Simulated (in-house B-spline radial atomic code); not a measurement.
# I³⁹⁺: excited configurations in jj coupling

Wanted: excitation energies of I³⁹⁺ as differences of total energies (ΔSCF).

The numbers are computed with in-house B-spline radial atomic code version 1 (Dirac-Hartree-Fock, average of configuration, Fermi nucleus, basis-set limit), except any that are marked as measured or tabulated.

## (1) What is computed

```
element       : iodine (Z = 53)
charge        : +39
electrons     : 14
configuration : 1s2 2s2 2p6 3s2 3p-2
Hamiltonian   : Dirac-Coulomb
nucleus       : Fermi, rms radius 4.750 fm
```

In configurations, a minus sign after the shell means j = l − 1/2 and a plus sign j = l + 1/2; the count of electrons follows.

Input settings:

```ini
Z = 53
electrons = 14.0
configuration = 1s2 2s2 2p6 3s2 3p-2
hamiltonian = dirac
method = hf
spin_polarised = False
nucleus = fermi
rms_radius = 4.75
mass_number = 127
atomic_mass = 126.904472592
speed_of_light = 137.035999084
```

The reference is known from an earlier run: -5789.571785 hartree in all. Up to eight levels, counted from the top:

| orbital | occupation | energy (eV) | <r> (bohr) |
| --- | --- | --- | --- |
| 1s1/2 | 2 | -35747.2 | 0.02720 |
| 2s1/2 | 2 | -7518.34 | 0.1147 |
| 2p1/2 | 2 | -7209.77 | 0.09674 |
| 2p3/2 | 4 | -6890.85 | 0.1023 |
| 3s1/2 | 2 | -2940.82 | 0.2806 |
| 3p1/2 | 2 | -2838.30 | 0.2668 |

## (2) Configuration 1s2 2s2 2p6 3s2 3p+1 4f+1

Changes to the settings of step 1:

```diff
@@ -2,3 +2,3 @@
 electrons = 14.0
-configuration = 1s2 2s2 2p6 3s2 3p-2
+configuration = 1s2 2s2 2p6 3s2 3p+1 4f+1
 hamiltonian = dirac
```

Main fields of the result record, rounded:

```text
status: converged
scf [iteration, energy, orbital gradient]:
  - [1, -5699.66703082, 7.5]
  - [2, -5733.11516174, 0.446]
  - [3, -5733.20381809, 0.21]
  - [4, -5733.22358718, 0.0994]
  - [5, -5733.22923301, 0.00526]
  - [6, -5733.2292514, 2.9e-05]
  - [7, -5733.2292514, 1.45e-07]
energy [hartree]: {"total": -5733.2292514, "kinetic": 6136.99757027, "nuclear": -12490.7141366, "coulomb": 718.734115185, "exact_exchange": -98.2468002347}
breit [hartree]: {"gaunt": 5.040816, "retardation": -0.4566769, "frequency_dependence": -0.05171743}
qed [hartree]: {"self_energy": 4.10978, "uehling": -0.5631513, "wichmann_kroll": 0.01289297}
recoil [hartree]: 0.01917941
total_with_corrections [hartree]: -5725.11812878
orbitals [hartree, bohr; first row names the columns]:
  - ["name", "occ", "eps", "<r>"]
  - ["1s1/2", 2.0, -1316.2549, 0.027198]
  - ["2s1/2", 2.0, -278.01033, 0.11453]
  - ["2p1/2", 2.0, -266.45726, 0.096787]
  - ["2p3/2", 4.0, -255.16441, 0.10211]
  - ["3s1/2", 2.0, -108.68498, 0.27962]
  - ["3p3/2", 1.0, -102.47917, 0.27336]
  - ["4f7/2", 1.0, -50.790286, 0.43826]
sum_r [bohr^k]: {"-1": 235.678, "1": 2.156341, "2": 0.5845715}
energy_minus_base [hartree]: 56.3425337
energy_minus_base_with_corrections [hartree]: 56.1954319
```

It took 0.34 s on 1 thread, shared host.

energy_minus_base is the energy less that of the reference run.

Radial density 4πr²n(r) and radial functions P(r) = rR(r):

| r (bohr) | 4πr²n | 3p3/2 | 4f7/2 |
| --- | --- | --- | --- |
| 0.00185 | 5.617 | 0.0074 | 0.0000 |
| 0.00264 | 9.954 | 0.0145 | 0.0000 |
| 0.00376 | 16.97 | 0.0282 | 0.0000 |
| 0.00535 | 27.47 | 0.0540 | 0.0000 |
| 0.00762 | 41.48 | 0.1018 | 0.0000 |
| 0.0109 | 56.84 | 0.1882 | 0.0001 |
| 0.0155 | 67.58 | 0.3317 | 0.0003 |
| 0.0220 | 67.89 | 0.5522 | 0.0009 |
| 0.0314 | 59.40 | 0.8545 | 0.0035 |
| 0.0447 | 57.54 | 1.1637 | 0.0121 |
| 0.0636 | 72.15 | 1.2872 | 0.0393 |
| 0.0906 | 77.90 | 0.9131 | 0.1181 |
| 0.129 | 48.74 | -0.1522 | 0.3152 |
| 0.184 | 20.70 | -1.5240 | 0.7179 |
| 0.262 | 17.20 | -2.1377 | 1.2919 |
| 0.373 | 9.627 | -1.4671 | 1.6745 |
| 0.531 | 2.501 | -0.4666 | 1.3607 |
| 0.756 | 0.3292 | -0.0543 | 0.5666 |
| 1.08 | 0.007853 | -0.0015 | 0.0885 |
| 1.53 | 1.422e-05 | 0.0000 | 0.0038 |

On the record's full grid the radial density has clear maxima near r = 0.018, 0.076 bohr.

## (3) 1s2 2s2 2p6 3s2 3p+1 5p-1

Changes to the settings of step 2:

```diff
@@ -2,3 +2,3 @@
 electrons = 14.0
-configuration = 1s2 2s2 2p6 3s2 3p+1 4f+1
+configuration = 1s2 2s2 2p6 3s2 3p+1 5p-1
 hamiltonian = dirac
```

Main fields:

```text
status: converged
scf [iteration, energy, orbital gradient]:
  - [1, -5683.88156159, 7.49]
  - [2, -5717.22026204, 0.446]
  - [3, -5717.31245197, 0.21]
  - [4, -5717.33297128, 0.0988]
  - [5, -5717.33881153, 0.00553]
  - [6, -5717.33883136, 1.59e-05]
  - [7, -5717.33883136, 1.1e-07]
energy [hartree]: {"total": -5717.33883136, "kinetic": 6122.7190903, "nuclear": -12448.3220241, "coulomb": 706.474423371, "exact_exchange": -98.2103209388}
breit [hartree]: {"gaunt": 5.064521, "retardation": -0.4599104, "frequency_dependence": -0.05164797}
qed [hartree]: {"self_energy": 4.110052, "uehling": -0.5632223, "wichmann_kroll": 0.01289483}
recoil [hartree]: 0.01904238
total_with_corrections [hartree]: -5709.20710183
orbitals [hartree, bohr; first row names the columns]:
  - ["name", "occ", "eps", "<r>"]
  - ["1s1/2", 2.0, -1317.0964, 0.027199]
  - ["2s1/2", 2.0, -278.99107, 0.11455]
  - ["2p1/2", 2.0, -267.43822, 0.096797]
  - ["2p3/2", 4.0, -256.12418, 0.10213]
  - ["3s1/2", 2.0, -109.61765, 0.27923]
  - ["3p3/2", 1.0, -103.39316, 0.27289]
  - ["5p1/2", 1.0, -34.898101, 0.83587]
sum_r [bohr^k]: {"-1": 234.8781, "1": 2.552843, "2": 1.156335}
energy_minus_base [hartree]: 72.2329537
energy_minus_base_with_corrections [hartree]: 72.1064589
```

Wall time 0.27 s (1 thread, shared host).

## (4) 1s2 2s2 2p6 3s1 3p-1 3p+1 6g+1

Changes to the settings of step 3:

```diff
@@ -2,3 +2,3 @@
 electrons = 14.0
-configuration = 1s2 2s2 2p6 3s2 3p+1 5p-1
+configuration = 1s2 2s2 2p6 3s1 3p-1 3p+1 6g+1
 hamiltonian = dirac
```

Main fields:

```text
status: converged
scf [iteration, energy, orbital gradient]:
  - [1, -5667.68033196, 7.76]
  - [2, -5700.97769301, 0.485]
  - [3, -5701.0975542, 0.226]
  - [4, -5701.12374465, 0.105]
  - [5, -5701.13101293, 0.00701]
  - [6, -5701.13104569, 1.3e-05]
  - [7, -5701.13104569, 5.78e-08]
energy [hartree]: {"total": -5701.13104569, "kinetic": 6104.17187771, "nuclear": -12410.5429066, "coulomb": 700.138418253, "exact_exchange": -94.8984350014}
breit [hartree]: {"gaunt": 5.091407, "retardation": -0.4656745, "frequency_dependence": -0.05194667}
qed [hartree]: {"self_energy": 4.052099, "uehling": -0.5560316, "wichmann_kroll": 0.01273323}
recoil [hartree]: 0.01877066
total_with_corrections [hartree]: -5693.02968861
orbitals [hartree, bohr; first row names the columns]:
  - ["name", "occ", "eps", "<r>"]
  - ["1s1/2", 2.0, -1317.2797, 0.027202]
  - ["2s1/2", 2.0, -279.10852, 0.1147]
  - ["2p1/2", 2.0, -267.79676, 0.096775]
  - ["2p3/2", 4.0, -256.31999, 0.10215]
  - ["3s1/2", 1.0, -110.19448, 0.27888]
  - ["3p1/2", 1.0, -106.32254, 0.2649]
  - ["3p3/2", 1.0, -103.43395, 0.27291]
  - ["6g9/2", 1.0, -22.290146, 1.0944]
sum_r [bohr^k]: {"-1": 234.1653, "1": 2.797048, "2": 1.710711}
energy_minus_base [hartree]: 88.4407394
energy_minus_base_with_corrections [hartree]: 88.2838721
```

It took 0.45 s on 1 thread, shared host.

## (5) Run with 1s2 2s2 2p-1 2p+4 3s2 3p-2 7f-1

Changes to the settings of step 4:

```diff
@@ -2,3 +2,3 @@
 electrons = 14.0
-configuration = 1s2 2s2 2p6 3s1 3p-1 3p+1 6g+1
+configuration = 1s2 2s2 2p-1 2p+4 3s2 3p-2 7f-1
 hamiltonian = dirac
```

Main fields:

```text
status: converged
scf [iteration, energy, orbital gradient]:
  - [1, -5508.32527614, 7.54]
  - [2, -5541.36389709, 0.489]
  - [3, -5541.39399369, 0.237]
  - [4, -5541.40106313, 0.115]
  - [5, -5541.40324851, 0.00432]
  - [6, -5541.40324999, 2.35e-05]
  - [7, -5541.40324999, 8.56e-07]
  - [8, -5541.40324999, 1.79e-08]
energy [hartree]: {"total": -5541.40324999, "kinetic": 5933.11494712, "nuclear": -12030.6700549, "coulomb": 645.72005636, "exact_exchange": -89.5681985896}
breit [hartree]: {"gaunt": 4.685967, "retardation": -0.4180618, "frequency_dependence": -0.04800522}
qed [hartree]: {"self_energy": 4.115984, "uehling": -0.5639555, "wichmann_kroll": 0.0129088}
recoil [hartree]: 0.01888495
total_with_corrections [hartree]: -5533.59952798
orbitals [hartree, bohr; first row names the columns]:
  - ["name", "occ", "eps", "<r>"]
  - ["1s1/2", 2.0, -1324.5136, 0.027181]
  - ["2s1/2", 2.0, -282.79384, 0.114]
  - ["2p1/2", 1.0, -273.10812, 0.096486]
  - ["2p3/2", 4.0, -260.72878, 0.1014]
  - ["3s1/2", 2.0, -111.35231, 0.277]
  - ["3p1/2", 2.0, -107.6776, 0.26252]
  - ["7f5/2", 1.0, -16.553461, 1.6612]
sum_r [bohr^k]: {"-1": 226.9979, "1": 3.524695, "2": 3.546728}
energy_minus_base [hartree]: 248.168535
energy_minus_base_with_corrections [hartree]: 247.714033
```

Run time: 0.39 s. Hardware: 1 thread, shared host.

## (6) Configuration 1s2 2s2 2p6 3s1 3p+2 7p-1

Changes to the settings of step 5:

```diff
@@ -2,3 +2,3 @@
 electrons = 14.0
-configuration = 1s2 2s2 2p-1 2p+4 3s2 3p-2 7f-1
+configuration = 1s2 2s2 2p6 3s1 3p+2 7p-1
 hamiltonian = dirac
```

Main fields:

```text
status: converged
scf [iteration, energy, orbital gradient]:
  - [1, -5659.82978608, 7.61]
  - [2, -5693.16999564, 0.439]
  - [3, -5693.26730976, 0.206]
  - [4, -5693.2888609, 0.097]
  - [5, -5693.29495484, 0.00565]
  - [6, -5693.2949772, 2.36e-05]
  - [7, -5693.2949772, 1.4e-07]
energy [hartree]: {"total": -5693.2949772, "kinetic": 6090.64468566, "nuclear": -12383.8813294, "coulomb": 695.889799102, "exact_exchange": -95.9481325274}
breit [hartree]: {"gaunt": 5.062393, "retardation": -0.4670447, "frequency_dependence": -0.05519664}
qed [hartree]: {"self_energy": 4.056837, "uehling": -0.5557694, "wichmann_kroll": 0.01272671}
recoil [hartree]: 0.01876266
total_with_corrections [hartree]: -5685.22226857
orbitals [hartree, bohr; first row names the columns]:
  - ["name", "occ", "eps", "<r>"]
  - ["1s1/2", 2.0, -1317.7433, 0.027201]
  - ["2s1/2", 2.0, -279.52123, 0.11469]
  - ["2p1/2", 2.0, -268.02532, 0.096818]
  - ["2p3/2", 4.0, -256.82134, 0.10212]
  - ["3s1/2", 1.0, -110.59087, 0.27885]
  - ["3p3/2", 2.0, -103.77211, 0.27287]
  - ["7p1/2", 1.0, -17.353067, 1.7044]
sum_r [bohr^k]: {"-1": 233.6622, "1": 3.41488, "2": 3.61656}
energy_minus_base [hartree]: 96.2768079
energy_minus_base_with_corrections [hartree]: 96.0912921
```

It took 0.31 s on 1 thread, shared host.

## (7) Run with 1s2 2s2 2p6 3s2 3p-1 3p+1

Changes to the settings of step 6:

```diff
@@ -2,3 +2,3 @@
 electrons = 14.0
-configuration = 1s2 2s2 2p6 3s1 3p+2 7p-1
+configuration = 1s2 2s2 2p6 3s2 3p-1 3p+1
 hamiltonian = dirac
```

Main fields:

```text
status: converged
scf [iteration, energy, orbital gradient]:
  - [1, -5754.12419808, 7.71]
  - [2, -5786.8003495, 0.478]
  - [3, -5786.91129988, 0.223]
  - [4, -5786.93564738, 0.104]
  - [5, -5786.94244655, 0.0067]
  - [6, -5786.9424752, 1.56e-05]
  - [7, -5786.9424752, 1.78e-07]
energy [hartree]: {"total": -5786.9424752, "kinetic": 6198.35587495, "nuclear": -12625.8360989, "coulomb": 740.268823365, "exact_exchange": -99.7310746665}
breit [hartree]: {"gaunt": 5.165301, "retardation": -0.4738228, "frequency_dependence": -0.05136422}
qed [hartree]: {"self_energy": 4.108412, "uehling": -0.5631067, "wichmann_kroll": 0.01289318}
recoil [hartree]: 0.01910506
total_with_corrections [hartree]: -5778.7250577
orbitals [hartree, bohr; first row names the columns]:
  - ["name", "occ", "eps", "<r>"]
  - ["1s1/2", 2.0, -1313.8771, 0.027203]
  - ["2s1/2", 2.0, -276.39032, 0.11469]
  - ["2p1/2", 2.0, -264.86921, 0.096893]
  - ["2p3/2", 4.0, -253.425, 0.10228]
  - ["3s1/2", 2.0, -108.11829, 0.28053]
  - ["3p1/2", 1.0, -104.5205, 0.26653]
  - ["3p3/2", 1.0, -101.67434, 0.27459]
sum_r [bohr^k]: {"-1": 238.2275, "1": 1.988895, "2": 0.4548342}
energy_minus_base [hartree]: 2.62930988
energy_minus_base_with_corrections [hartree]: 2.58850298
```

Run time: 0.24 s. Hardware: 1 thread, shared host.

## (8) Configuration 1s2 2s2 2p6 3s2 3p+2

Changes to the settings of step 7:

```diff
@@ -2,3 +2,3 @@
 electrons = 14.0
-configuration = 1s2 2s2 2p6 3s2 3p-1 3p+1
+configuration = 1s2 2s2 2p6 3s2 3p+2
 hamiltonian = dirac
```

Main fields:

```text
status: converged
scf [iteration, energy, orbital gradient]:
  - [1, -5751.17857139, 7.55]
  - [2, -5783.97864777, 0.433]
  - [3, -5784.06506524, 0.204]
  - [4, -5784.08433497, 0.0965]
  - [5, -5784.0898395, 0.00522]
  - [6, -5784.08985739, 3.24e-05]
  - [7, -5784.08985739, 1.91e-07]
energy [hartree]: {"total": -5784.08985739, "kinetic": 6189.35194355, "nuclear": -12612.6880695, "coulomb": 739.985815287, "exact_exchange": -100.739546708}
breit [hartree]: {"gaunt": 5.129144, "retardation": -0.473988, "frequency_dependence": -0.05460002}
qed [hartree]: {"self_energy": 4.113127, "uehling": -0.5628435, "wichmann_kroll": 0.01288656}
recoil [hartree]: 0.01913597
total_with_corrections [hartree]: -5775.90699509
orbitals [hartree, bohr; first row names the columns]:
  - ["name", "occ", "eps", "<r>"]
  - ["1s1/2", 2.0, -1314.0742, 0.027202]
  - ["2s1/2", 2.0, -276.48997, 0.11468]
  - ["2p1/2", 2.0, -264.78789, 0.096932]
  - ["2p3/2", 4.0, -253.61939, 0.10225]
  - ["3s1/2", 2.0, -108.16461, 0.28049]
  - ["3p3/2", 2.0, -101.66635, 0.27455]
sum_r [bohr^k]: {"-1": 237.9794, "1": 1.996679, "2": 0.459553}
energy_minus_base [hartree]: 5.48192769
energy_minus_base_with_corrections [hartree]: 5.4065656
```

It took 0.22 s on 1 thread, shared host.

## (9) All configurations in order

| net move | configuration | energy above the reference (eV) | with Breit, QED, recoil (eV) | largest <r> (bohr) |
| --- | --- | --- | --- | --- |
| 3p1/2 → 3p3/2 | 1s2 2s2 2p6 3s2 3p-1 3p+1 | 71.547 | 70.437 | 0.281 |
| 2×3p1/2 → 2×3p3/2 | 1s2 2s2 2p6 3s2 3p+2 | 149.17 | 147.12 | 0.280 |
| 2×3p1/2 → 3p3/2, 4f7/2 | 1s2 2s2 2p6 3s2 3p+1 4f+1 | 1533.16 | 1529.16 | 0.438 |
| 2×3p1/2 → 3p3/2, 5p1/2 | 1s2 2s2 2p6 3s2 3p+1 5p-1 | 1965.56 | 1962.12 | 0.836 |
| 3p1/2, 3s → 3p3/2, 6g9/2 | 1s2 2s2 2p6 3s1 3p-1 3p+1 6g+1 | 2406.60 | 2402.33 | 1.09 |
| 2×3p1/2, 3s → 2×3p3/2, 7p1/2 | 1s2 2s2 2p6 3s1 3p+2 7p-1 | 2619.83 | 2614.78 | 1.70 |
| 2p1/2 → 7f5/2 | 1s2 2s2 2p-1 2p+4 3s2 3p-2 7f-1 | 6753.01 | 6740.64 | 1.66 |

What this shows: The energies run from 71.547 eV (3p1/2 → 3p3/2) to 6753.01 eV (2p1/2 → 7f5/2). 1 of them lies more than 2 % above the ionisation threshold that Koopmans' theorem gives (2838.30 eV), where such states can decay by emitting an electron. These are averages over configurations, without correlation, not spectroscopic levels.
